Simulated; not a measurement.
# NiPt4: properties of a relaxed candidate, part 3 of 4

The task, for NiPt4: see whether it has a gap, which orbitals make up the states near it and how charge is shared, tighten the relaxation and test it by its phonons.

DFT PBE, scalar-relativistic, plane waves, PAW. Earlier steps stand in the parts before.

## Step 4: Relaxing to 0.001 eV/Å, on the response runs' mesh and smearing

Input file input.yaml:

```yaml
crystal:
  lattice:
    - [-3.0795440531, 3.0795440531, 1.9537510131]
    - [3.0795440531, -3.0795440531, 1.9537510131]
    - [3.0795440531, 3.0795440531, -1.9537510131]
  atoms:
    - { symbol: Ni, position: [0.5, 0.5, 0.0], spin: 0.82 }
    - { symbol: Pt, position: [0.1043872971, 0.7020750217, 0.8064623188], spin: 0.23 }
    - { symbol: Pt, position: [0.8956127029, 0.2979249783, 0.1935376812], spin: 0.23 }
    - { symbol: Pt, position: [0.7020750217, 0.8956127029, 0.5976877246], spin: 0.23 }
    - { symbol: Pt, position: [0.2979249783, 0.1043872971, 0.4023122754], spin: 0.23 }
basis:
  ecutwfc: 420
kpoints:
  mp_grid: { grid: [12, 12, 12] }
hamiltonian:
  xc: pbe
scf:
  occupations: { method: gaussian, width: 0.2 }
output:
  forces: true
  stress: true
  eigenvalues: true
  populations: true
magnetization:
  spin_polarized: true
relax:
  adjacent_minimum: "off"
  f_tol: 0.001
  max_steps: 60
  cell: { stress_tol: 0.01 }
```

Started as:

```
$ dft run input.yaml --threads 4 --pin off --max-ram 8192MiB --backend cpu --events-out ev --progress --plain --runs-dir out
```

What it wrote:

```text
Warning: RAYON_NUM_THREADS=4 ignored (pool sized by the plan → 4); use --threads N
Engine: dft, x86_64-unknown-linux-gnu
Pseudopotentials: kind: paw
Pseudopotential: Ni, paw, valence charge 18, recommended cutoff 420 eV (normal), Ni.paw
Pseudopotential: Pt, paw, valence charge 18, recommended cutoff 420 eV (normal), Pt.paw
Functional definition: PBE
  parameter kappa = 0.804
  parameter beta = 0.06672455060314922
  exchange = pbe_x(kappa = kappa, mu = beta*pi^2/3)
  correlation = pbe_c(beta = beta)
Crystal: 5 atoms, lattice volume = 74.114 Å³
Basis set: ecut = 420 eV, 1423 PW (Γ), exchange–correlation on 64×64×64 points (8 copies of the dense FFT grid, shifted against one another)
Bands: 56, of which v1, the nominal top of the filled ones, is band 45 counted from 1 (44 counted from 0)
Symmetry: 8 space group operations
Space group: I4/m (ITA 87), of the structure as read, at distance tolerance 4.2e-5 Å
Magnetic group: BNS 87.75 (UNI 735), of the structure as read, at distance tolerance 4.2e-5 Å
k-points: 242 of 1728
Non-local potential: Ni, projectors of the file, l = 0: 3, l = 1: 2, l = 2: 3, l = 3: 1
Non-local potential: Pt, projectors of the file, l = 0: 3, l = 1: 2, l = 2: 2, l = 3: 1
PAW form: soft (Blöchl's): semilocal exchange-correlation on the pseudo side does not see the compensation charge
PAW one-centre angular grid: Ni, 590 points (default); XC on 64 Gauss nodes
PAW one-centre angular grid: Pt, 590 points (default); XC on 64 Gauss nodes
Initial density: superposition of atomic densities (chi_scale 0.1, normalization cell)
Starting moments: Σ|m| = 1.74 μB on 5 of 5 sites
Initial wavefunctions: pseudopotential atomic-orbital guess
Functional: x = pbe(κ = 0.804, μ = 0.2195149727645171), c = pbe(β = 0.06672455060314922)
SCF iter   1: F=—  HF=-55931.074929 eV  |F-HF|=—  |Δ(HF+E_count)|=         —  Δρ=4.40e-2 (↑4.40e-2 ↓4.39e-2)  dr2=6.56e0  dr2_m=1.53e-2  M=1.465 μB ∫|m|=1.505 μB  β_m=0.30  ethr=3.10e-3  ⟨swp⟩=5.3  Hψ=84228  notcnv=0  defer=147
Mixer restart at iter 1: flushing history
preconditioner: auto → Kerker (q_TF=auto, 2.818 Å⁻¹)  [metal: Δε(μ)=0.000 eV  Ē_g=9.290 eV  σ=0.200 eV  W_gap=0.00  n_scr=32 (ndim 8)  ℏωp=30.5 eV  f_vac=0.000  D(μ)=8.76/eV (n_scr^D=142)]
spin=Collinear: Kerker preconditioning applied to the charge; magnetization (m = ρ↑ − ρ↓) channel mixes plain (no charge-response kernel on spin).
SCF iter   2: F=—  HF=-55931.655665 eV  |F-HF|=—  |Δ(HF+E_count)|=   5.81e-1  Δρ=3.16e-2 (↑3.01e-2 ↓3.16e-2)  dr2=3.55e0  dr2_m=5.87e-3  M=1.429 μB ∫|m|=1.485 μB  β_m=0.64  ethr=3.10e-3  ⟨swp⟩=2.0  Hψ=34479  notcnv=0  defer=1492
SCF iter   3: F=—  HF=-55932.170481 eV  |F-HF|=—  |Δ(HF+E_count)|=   5.15e-1  Δρ=2.59e-2 (↑1.30e-2 ↓2.59e-2)  dr2=1.24e0  dr2_m=3.25e-2  M=1.232 μB ∫|m|=1.340 μB  β_m=0.62  ethr=3.10e-3  ⟨swp⟩=2.1  Hψ=43047  notcnv=0  defer=1488
SCF iter   4: F=—  HF=-55932.006319 eV  |F-HF|=—  |Δ(HF+E_count)|=   1.64e-1  Δρ=1.11e-2 (↑1.11e-2 ↓7.33e-3)  dr2=1.19e-1  dr2_m=4.70e-3  M=1.260 μB ∫|m|=1.367 μB  β_m=0.72  ethr=1.38e-3  ⟨swp⟩=2.0  Hψ=38740  notcnv=0  defer=1519
SCF iter   5: F=—  HF=-55932.018045 eV  |F-HF|=—  |Δ(HF+E_count)|=         —  Δρ=7.38e-3 (↑4.87e-3 ↓7.38e-3)  dr2=5.74e-2  dr2_m=1.38e-3  M=1.242 μB ∫|m|=1.343 μB  β_m=0.72  ethr=1.32e-4  ⟨swp⟩=2.0  Hψ=49863  notcnv=0  defer=1520
Mixer restart at iter 5: flushing history
SCF iter   6: F=—  HF=-55932.056477 eV  |F-HF|=—  |Δ(HF+E_count)|=   3.84e-2  Δρ=6.10e-3 (↑4.31e-3 ↓6.10e-3)  dr2=4.79e-2  dr2_m=8.10e-4  M=1.193 μB ∫|m|=1.291 μB  β_m=0.56  ethr=6.37e-5  ⟨swp⟩=2.0  Hψ=52564  notcnv=0  defer=1511
SCF iter   7: F=—  HF=-55932.036525 eV  |F-HF|=—  |Δ(HF+E_count)|=   2.00e-2  Δρ=4.47e-3 (↑9.04e-4 ↓4.47e-3)  dr2=9.79e-3  dr2_m=4.17e-3  M=1.276 μB ∫|m|=1.375 μB  β_m=0.72  ethr=5.32e-5  ⟨swp⟩=2.0  Hψ=52513  notcnv=0  defer=1519
SCF iter   8: F=—  HF=-55932.041438 eV  |F-HF|=—  |Δ(HF+E_count)|=   4.91e-3  Δρ=5.85e-3 (↑9.16e-4 ↓5.85e-3)  dr2=2.31e-2  dr2_m=5.00e-3  M=1.327 μB ∫|m|=1.428 μB  β_m=0.86  ethr=1.09e-5  ⟨swp⟩=1.1  Hψ=27207  notcnv=0  defer=1519
SCF iter   9: F=—  HF=-55932.040407 eV  |F-HF|=—  |Δ(HF+E_count)|=   1.03e-3  Δρ=1.32e-3 (↑1.90e-4 ↓1.32e-3)  dr2=1.05e-3  dr2_m=3.10e-4  M=1.317 μB ∫|m|=1.421 μB  β_m=0.68  ethr=1.09e-5  ⟨swp⟩=2.1  Hψ=37973  notcnv=0  defer=1519
SCF iter  10: F=—  HF=-55932.040324 eV  |F-HF|=—  |Δ(HF+E_count)|=   8.28e-5  Δρ=3.81e-5 (↑3.81e-5 ↓3.60e-5)  dr2=2.25e-6  dr2_m=3.80e-7  M=1.311 μB ∫|m|=1.416 μB  β_m=0.78  ethr=1.16e-6  ⟨swp⟩=2.0  Hψ=31038  notcnv=0  defer=1519
SCF iter  11: F=—  HF=-55932.040324 eV  |F-HF|=—  |Δ(HF+E_count)|=   5.70e-7  Δρ=2.91e-5 (↑1.06e-5 ↓2.91e-5)  dr2=1.13e-6  dr2_m=1.02e-7  M=1.311 μB ∫|m|=1.415 μB  β_m=0.87  ethr=2.50e-9  ⟨swp⟩=2.0  Hψ=49518  notcnv=0  defer=1519
SCF iter  12: F=—  HF=-55932.040324 eV  |F-HF|=—  |Δ(HF+E_count)|=   6.02e-8  Δρ=9.33e-6 (↑9.33e-6 ↓9.16e-6)  dr2=6.10e-8  dr2_m=4.88e-8  M=1.311 μB ∫|m|=1.416 μB  β_m=0.94  ethr=1.26e-9  ⟨swp⟩=1.5  Hψ=27952  notcnv=0  defer=1519
SCF iter  13: F=—  HF=-55932.040324 eV  |F-HF|=—  |Δ(HF+E_count)|=   6.04e-9  Δρ=4.11e-6 (↑4.11e-6 ↓2.10e-6)  dr2=1.03e-8  dr2_m=5.24e-9  M=1.311 μB ∫|m|=1.416 μB  β_m=0.97  ethr=6.77e-11  ⟨swp⟩=2.0  Hψ=36691  notcnv=0  defer=1519
SCF iter  14: F=-55932.040324 eV  HF=-55932.040324 eV  |F-HF|=3.23e-9  |Δ(HF+E_count)|=  5.24e-10  Δρ=1.49e-6 (↑4.58e-7 ↓1.49e-6)  dr2=3.18e-9  dr2_m=2.79e-10  M=1.312 μB ∫|m|=1.416 μB  ethr=1.14e-11  ⟨swp⟩=8.0  Hψ=90831  notcnv=0
SCF 1 converged in 14 iterations: F = -55932.040324 eV  dr2 = 3.18e-9
relax step   1: F+E_penalty+E_count = -55932.04032383 eV  Δ(F+E_penalty+E_count) = +0.000e0 eV  max|allowed force component| = 1.355e-2 eV/Å  Δτ_max = 0.0000 Å  P = +0.101 GPa  Ω = 74.114 Å³  (14 SCF iters, dr2 threshold 1.00e-7 eV, accepted)
[... 16 lines left out ...]
relax step   2: F+E_penalty+E_count = -55932.04033314 eV  Δ(F+E_penalty+E_count) = -9.313e-6 eV  max|allowed force component| = 3.825e-3 eV/Å  Δτ_max = 0.0016 Å  P = -0.112 GPa  Ω = 74.182 Å³  energy of the carried Pulay correction = -3.093e-5 eV  (8 SCF iters, dr2 threshold 2.80e-8 eV, accepted)
[... 13 lines left out ...]
relax step   3: F+E_penalty+E_count = -55932.04036605 eV  Δ(F+E_penalty+E_count) = -3.290e-5 eV  max|allowed force component| = 1.855e-3 eV/Å  Δτ_max = 0.0002 Å  P = -0.002 GPa  Ω = 74.147 Å³  energy of the carried Pulay correction = -1.479e-5 eV  (8 SCF iters, dr2 threshold 4.90e-8 eV, accepted)
[... 10 lines left out ...]
relax step   4: F+E_penalty+E_count = -55932.04036847 eV  Δ(F+E_penalty+E_count) = -2.425e-6 eV  max|allowed force component| = 2.657e-4 eV/Å  Δτ_max = 0.0001 Å  P = +0.004 GPa  Ω = 74.145 Å³  energy of the carried Pulay correction = -1.380e-5 eV  (6 SCF iters, dr2 threshold 8.26e-10 eV, accepted)
[... 16 lines left out ...]
relax step   5: F+E_penalty+E_count = -55932.04038458 eV  Δ(F+E_penalty+E_count) = -1.611e-5 eV  max|allowed force component| = 2.657e-4 eV/Å  Δτ_max = 0.0000 Å  P = +0.004 GPa  Ω = 74.145 Å³  stress off target by 7.04e-3 GPa  SCF on the basis re-selected at this cell (its energy is not comparable with the rows above)  (12 SCF iters)
basis re-selected at this cell: Δ(F+E_penalty+E_count) = -1.611e-5 eV, ΔP = -0.000 GPa vs the last step (what re-selecting the basis moved, of the pressure what is left beyond the Pulay correction that the steps carried, after the strain that the cell walked since its last selection, with what the two solves' SCF thresholds leave and, on support functions, any second-order correction that the steps lacked; it is no measure of the basis error at this ecutwfc). This SCF's stress stands 7.04e-3 GPa from its target on what of the cell is left free (relax.cell.stress_tol is 1.00e-2 GPa) and its largest allowed force component is 2.66e-4 eV/Å (relax.f_tol is 1.00e-3 eV/Å): within both
SCF converged after 12 iterations
Magnetization: 1.3167 μB (45.6583 up, 44.3417 down)
Absolute magnetization: 1.4217 μB (∫|ρ↑−ρ↓|, with the PAW one-centre terms)
Spin contamination: 0.0636 ħ² per cell (⟨S²⟩ above its minimum at these occupations)
Per-site moments (μB) at R_I (Å): [(0.7015919105856496, 1.1297079750687131), (0.16447855465333444, 1.121681760985098), (0.1644785546533342, 1.121681760985098), (0.16447855465333422, 1.1216817609850975), (0.16447855465333416, 1.1216817609850975)]
Free energy (F): -55932.040385 eV
Harris-Foulkes:  -55932.040385 eV  (|F-HF|=1.46e-11)
Internal energy: -55931.857954 eV  (E = F + TS)
E sigma→0 (E₀):  -55931.949169 eV
Entropy (-TS):   -0.182431 eV (-36.486 meV/atom)
Fermi energy:    21.485267 eV
--- Per-component energies (eV) ---
  E_band       = -864.822487
  E_kinetic    = 2829.858206
  E_local      = -9692.564142  (includes V_loc(G=0)·N_el)
  E_nonlocal   = 1438.759752
  E_hartree    = 3781.865103
  E_xc         = -1130.829152
  E_vxc        = -1319.238819  (∫ρ·V_xc dr)
  E_paw        = -39448.956184  (= ΣΔE_a)
  E_vpaw       = -1685.369091  (= ΣTr[D̂ρ^β])
  E_aug_tail   = 0.001344  (compensation charges beyond the density's cutoff)
  E_ewald      = -13709.992881
  E_smearing   = -0.182431  (= −TS)
  E_closure    = 0.000000  (closes the sum)
  Σ components = -55932.040385   (vs F -55932.040385, Δ=0.00e0)
--- Forces (eV/Å), atoms counted from 1 ---
  atom   1  Ni     0.00000000     0.00000000     0.00000000
  atom   2  Pt     0.00026572    -0.00003440     0.00000000
  atom   3  Pt    -0.00026572     0.00003440     0.00000000
  atom   4  Pt     0.00003440     0.00026572     0.00000000
  atom   5  Pt    -0.00003440    -0.00026572     0.00000000
  max |Σ_I F_I| component: 1.21e-17 eV/Å
--- Stress (GPa, compression-positive) ---
        0.007036       0.000000       0.000000
       -0.000000       0.007036       0.000000
        0.000000       0.000000      -0.002357
  P = ⅓ Tr σ = 0.0039 GPa (0.039 kbar)
--- Band table (eV; the first three rows and the last of 484) ---
  k-point 0 ↑: bands = ["-81.8599", "-77.0212", "-76.9876", "-76.9849", "-76.9849", "-42.2654", "-42.2654", "-42.2333", "-31.4139", "-31.3871", "-31.2964", "-31.2964", "-31.2791", "-31.2791", "-31.2573", "-31.1610", "-31.1345", "-31.0694", "-31.0636", "-31.0636", "11.7412", "15.9689", "15.9689", "16.3194", "16.3941", "16.7151", "16.7543", "16.8714", "16.8714", "17.2282", "17.2282", "17.6321", "17.6321", "18.4983", "18.4983", "18.9627", "19.9129", "19.9867", "19.9867", "20.0032", "20.1664", "20.1997", "20.8328", "20.8328", "21.3990", "21.5004", "24.2361", "25.6478", "25.6478", "25.9392", "29.9606", "30.7304", "31.0228", "31.0228", "31.1500", "31.1791"]
[... 3 lines left out ...]
--- Relaxed structure (4 steps of the walk, 4 accepted, 1 SCFs on fresh bases) ---
  F+E_penalty+E_count = -55932.04038458 eV   max|allowed force component| = 2.657e-4 eV/Å   (the final SCF, on the basis selected at the relaxed cell)
  cell:  # Å, volume = 74.1446 Å³
    - [-3.080522863447844, 3.080522863447844, 1.953308163113961]
    - [3.080522863447844, -3.080522863447844, 1.953308163113961]
    - [3.080522863447844, 3.080522863447844, -1.953308163113961]
  atoms:
    - { symbol: Ni, position: [0.49999999999999994, 0.49999999999999994, 8.141521863760525e-21] }
    - { symbol: Pt, position: [0.1041157823497374, 0.7021646243425161, 0.8062804066922535] }
    - { symbol: Pt, position: [0.8958842176502625, 0.29783537565748364, 0.19371959330774638] }
    - { symbol: Pt, position: [0.7021646243425161, 0.8958842176502625, 0.5980488419927787] }
    - { symbol: Pt, position: [0.2978353756574838, 0.10411578234973745, 0.40195115800722125] }
--- Löwdin populations: 5 sites ---
  site symbol       q [e]    m [muB]
     0     Ni     17.5958     0.6848
     1     Pt     17.8999     0.1681
     2     Pt     17.8999     0.1681
     3     Pt     17.8999     0.1681
     4     Pt     17.8999     0.1681
  spilling = 0.008938 (of n_electrons = 90.000000)
```

Wall time 3.4 min (4 threads of Intel Xeon at 2.70GHz, shared host); peak memory 1.5 GiB.

Step by step:

```
step  E - E(step 1) (eV/cell)  largest force component (eV/Å)  pressure (GPa)  volume (Å³)
   1                   0.0000                          0.0136            0.10        74.11
   2                   0.0000                          0.0038           -0.11        74.18
   3                   0.0000                          0.0019            0.00        74.15
   4                   0.0000                          0.0003            0.00        74.14
   5                  -0.0001                          0.0003            0.00        74.14
```

Step 1 is the start. Step 5 repeats the geometry before it on a plane-wave basis chosen anew for that cell, so its energy need not be comparable with the rows above.

Lengths and angles in the start's conventional setting:

|  | before | after | change |
| --- | --- | --- | --- |
| a (Å) | 6.159 | 6.161 | 0.0 % |
| b (Å) | 6.159 | 6.161 | 0.0 % |
| c (Å) | 3.908 | 3.907 | 0.0 % |
| volume (Å³/atom) | 14.82 | 14.83 | 0.0 % |
| shortest distance (Å) | 2.717 | 2.719 | +0.1 % |
| space group (0.01 Å) | I4/m | I4/m | same |

Forces and stress were held to the start's 8 operations: a distortion of lower symmetry was not tested.

Site by site:

```tsv
atom	moment in the atom's sphere (μB)	Löwdin electrons
Ni1	0.70	17.60
Pt2	0.16	17.90
Pt3	0.16	17.90
Pt4	0.16	17.90
Pt5	0.16	17.90
```

The Löwdin counts miss 0.80 of the 90 electrons, which the atomic orbitals do not span, so they are no charges.

## Step 5: Force constants and dispersion

Input file input.yaml:

```yaml
crystal:
  lattice:
    - [-3.0805228634, 3.0805228634, 1.9533081631]
    - [3.0805228634, -3.0805228634, 1.9533081631]
    - [3.0805228634, 3.0805228634, -1.9533081631]
  atoms:
    - { symbol: Ni, position: [0.5, 0.5, 0.0], spin: 0.77 }
    - { symbol: Pt, position: [0.1041157823, 0.7021646243, 0.8062804067], spin: 0.18 }
    - { symbol: Pt, position: [0.8958842177, 0.2978353757, 0.1937195933], spin: 0.18 }
    - { symbol: Pt, position: [0.7021646243, 0.8958842177, 0.598048842], spin: 0.18 }
    - { symbol: Pt, position: [0.2978353757, 0.1041157823, 0.401951158], spin: 0.18 }
basis:
  ecutwfc: 420
kpoints:
  mp_grid: { grid: [12, 12, 12] }
hamiltonian:
  xc: pbe
scf:
  occupations: { method: gaussian, width: 0.2 }
output:
  eigenvalues: true
  populations: true
magnetization:
  spin_polarized: true
phonons:
  method: dfpt
  eigenvectors: true
  qmesh: [2, 2, 2]
  temperatures: { t_max: 1000, t_step: 100 }
  qpath:
    path:
      - [[0.0, 0.0, 0.0], [-0.5, 0.5, 0.0], [-0.5, 0.5, 0.5], [0.0, 0.0, 0.0], [-0.35051541, -0.35051541, 0.35051541]]
      - [[-0.64948459, 0.35051541, 0.64948459], [-0.5, 0.5, 0.5]]
      - [[-0.5, 0.5, 0.0], [-0.75, 0.25, 0.25], [-0.5, 0.0, 0.5], [0.0, 0.0, 0.0]]
    npoints: 8
```

Started as:

```
$ dft run input.yaml --threads 4 --pin off --max-ram 8192MiB --backend cpu --events-out ev --progress --plain --runs-dir out
```

What it wrote:

```text
Warning: phonons: the dynamical matrix that this run interpolates holds no multipole term above the dipole-dipole one, and a site of this crystal is no centre of inversion, so its interpolated transverse optical and acoustic branches and sound speeds can stay off near Gamma, and the density of states and the thermodynamics with them. What a run solves at a wave vector of phonons.qpoints, Gamma apart, where the deck admits one, is free of this, and under fd what a larger phonons.supercell samples
Warning: RAYON_NUM_THREADS=4 ignored (pool sized by the plan → 4); use --threads N
[... 9 set-up lines as earlier in the session ...]
Crystal: 5 atoms, lattice volume = 74.145 Å³
Basis set: ecut = 420 eV, 1423 PW (Γ), exchange–correlation on 64×64×64 points (8 copies of the dense FFT grid, shifted against one another)
Bands: 55, of which v1, the nominal top of the filled ones, is band 45 counted from 1 (44 counted from 0)
[... 2 set-up lines as earlier in the session ...]
Magnetic group: BNS 87.75 (UNI 735), of the structure as read, at distance tolerance 4.2e-5 Å
k-points: 242 of 1728
[... 6 set-up lines as earlier in the session ...]
Starting moments: Σ|m| = 1.49 μB on 5 of 5 sites
[... 2 set-up lines as earlier in the session ...]
SCF 1 converged in 14 iterations: F = -55932.040385 eV  dr2 = 7.41e-9
a single point of the input's cell can leave the moments in the input for a lower state (scf.lower_state_search): this run first made a single point of its cell. This run's own SCFs start from the density of the state that the single point found, with the moments in the input. The single point stayed on the moments in the input.
[... 1 set-up line as earlier in the session ...]
Stability of the state it starts from, as read at its close in the collinear treatment: not read negative (Ritz values of 1 − χ₀K, real part plus size of imaginary part, from 0.70 to 0.88, by its mixing steps under the symmetry group of the SCF that read it); its run was given moments
Starting moments: Σ|m| = 1.49 μB on 5 of 5 sites; this step starts from the density that it was given
iter 1 solved again at ethr=2.04e-8 eV; its pass at ethr=3.10e-3 eV (dr2=1.84e-5 eV) is discarded
SCF iter   1: F=—  HF=-55932.040387 eV  |F-HF|=—  |Δ(HF+E_count)|=         —  Δρ=6.06e-7 (↑6.06e-7 ↓2.99e-7)  dr2=2.31e-10  dr2_m=4.90e-11  M=1.317 μB ∫|m|=1.421 μB  β_m=0.65  ethr=2.04e-8  ⟨swp⟩=3.3  Hψ=159848  notcnv=0
eigensolver tolerance schedule: the retry pair's looser diagonalisation over-reported the residual by 79607.98 of it (diagonalisation noise at 1.10 of the residual, at the tolerance the schedule requests for it); recorded, not acted on — ethr = c·dr2/N_el stays at c = 1.0e-1
preconditioner: auto → Kerker (q_TF=auto, 1.973 Å⁻¹)  [metal: Δε(μ)=0.001 eV  Ē_g=8.726 eV  σ=0.200 eV  W_gap=0.00  n_scr=12 (ndim 8)  ℏωp=30.5 eV  f_vac=0.000  D(μ)=9.12/eV (n_scr^D=142)]
spin=Collinear: Kerker preconditioning applied to the charge; magnetization (m = ρ↑ − ρ↓) channel mixes plain (no charge-response kernel on spin).
SCF iter   2: F=—  HF=-55932.040385 eV  |F-HF|=—  |Δ(HF+E_count)|=   2.35e-6  Δρ=1.10e-6 (↑8.09e-7 ↓1.10e-6)  dr2=1.57e-9  dr2_m=1.74e-11  M=1.317 μB ∫|m|=1.421 μB  β_m=0.30  ethr=1.00e-12  ⟨swp⟩=3.0  Hψ=69230  notcnv=0
SCF iter   3: F=—  HF=-55932.040385 eV  |F-HF|=—  |Δ(HF+E_count)|=  4.15e-10  Δρ=5.13e-7 (↑2.38e-7 ↓5.13e-7)  dr2=2.69e-10  dr2_m=1.46e-11  M=1.317 μB ∫|m|=1.421 μB  β_m=0.65  ethr=1.00e-12  ⟨swp⟩=2.0  Hψ=46051  notcnv=0
SCF iter   4: F=—  HF=-55932.040385 eV  |F-HF|=—  |Δ(HF+E_count)|=         —  Δρ=2.49e-7 (↑2.49e-7 ↓1.45e-7)  dr2=5.48e-11  dr2_m=2.81e-12  M=1.317 μB ∫|m|=1.421 μB  β_m=0.65  ethr=1.00e-12  ⟨swp⟩=2.0  Hψ=32016  notcnv=0
Mixer restart at iter 4: flushing history
SCF iter   5: F=—  HF=-55932.040385 eV  |F-HF|=—  |Δ(HF+E_count)|=  4.37e-11  Δρ=2.42e-7 (↑1.63e-7 ↓2.42e-7)  dr2=7.31e-11  dr2_m=1.59e-12  M=1.317 μB ∫|m|=1.421 μB  β_m=0.49  ethr=1.00e-12  ⟨swp⟩=2.0  Hψ=30370  notcnv=0
SCF iter   6: F=—  HF=-55932.040385 eV  |F-HF|=—  |Δ(HF+E_count)|=  4.37e-11  Δρ=6.44e-8 (↑6.44e-8 ↓5.85e-8)  dr2=1.78e-12  dr2_m=2.26e-12  M=1.317 μB ∫|m|=1.421 μB  β_m=0.75  ethr=1.00e-12  ⟨swp⟩=1.0  Hψ=26632  notcnv=0
SCF iter   7: F=—  HF=-55932.040385 eV  |F-HF|=—  |Δ(HF+E_count)|=  4.37e-11  Δρ=1.09e-7 (↑1.76e-8 ↓1.09e-7)  dr2=1.13e-11  dr2_m=1.78e-12  M=1.317 μB ∫|m|=1.421 μB  β_m=0.87  ethr=1.00e-12  ⟨swp⟩=1.0  Hψ=26620  notcnv=0
SCF iter   8: F=-55932.040385 eV  HF=-55932.040385 eV  |F-HF|=0.00e0  |Δ(HF+E_count)|=  2.91e-11  Δρ=2.06e-8 (↑2.77e-9 ↓2.06e-8)  dr2=3.38e-13  dr2_m=6.68e-14  M=1.317 μB ∫|m|=1.421 μB  ethr=1.00e-12  ⟨swp⟩=3.0  Hψ=84528  notcnv=0
SCF 2 converged in 8 iterations: F = -55932.040385 eV  dr2 = 3.38e-13
phonons: the bands overlap, so this run is a metal and interpolates without the dipole-dipole term. If the crystal is really an insulator or semiconductor, its LO-TO splitting is missing
NSCF: frozen V_eff on 242 k-points
WARN: eigensolver did not converge (σ=↑ k=169): 1 band(s) unlocked after 20 sweeps at ethr=2.24e-12 eV (storage-precision floor; scheduled 1.00e-12 eV) (lowest unlocked band 54, counted from 0; max residual 8.38e-6 eV among the unlocked bands, 8.38e-6 eV over every band; other slots of this pass that fall short are told together in one closing line; warning suppressed until the next SCF loop or pass starts)
WARN: eigensolver did not converge in 12 slots of this pass, the one above among them; of largest residual over every band (σ=↓ k=226): 1 band(s) unlocked (lowest unlocked band 54, counted from 0; max residual 3.53e-4 eV among the unlocked bands, 3.53e-4 eV over every band); of lowest unlocked band (σ=↑ k=169): band 54
NSCF: frozen V_eff on 476 k-points
DFPT response loops at q = (0, 0, 0) (fractional): preconditioner auto → Kerker (q_TF=auto, 2.818 Å⁻¹) (partly filled bands, converged f_vac=0.000); β = 1.00, the filter's whole step (`scf.mixing.beta` (0.30) is not read by the response loops under this deck's `scf.mixing.preconditioner`; to damp them name `kerker` or `kerker_dos`, under which they read `scf.mixing.beta`, and type it under 1.00, their step now; both keys bind the ground state too); Broyden in place of MSR1
the response loops of the zone centre start from zero, take more passes and end by a threshold: the memory limit or budget leaves too little room for the subspace of the ground state's own states beside the solves, or none could be made (phonons.method)
NSCF: frozen V_eff on 952 k-points
DFPT response loops at q = (0, 0, -0.5) (fractional): mixed as the last ones told, above
phonons.qmesh, q = [0.0000, 0.0000, -0.5000]: its response loops start from zero, take more passes and end by a threshold: the memory limit or budget leaves too little room for the subspace of the ground state's own states beside the solves, or none could be made (phonons.method)
```

It took 72 min on 4 threads of Intel Xeon at 2.70GHz, shared host.

It was stopped at the time limit.

(Continued in part 4 of 4.)
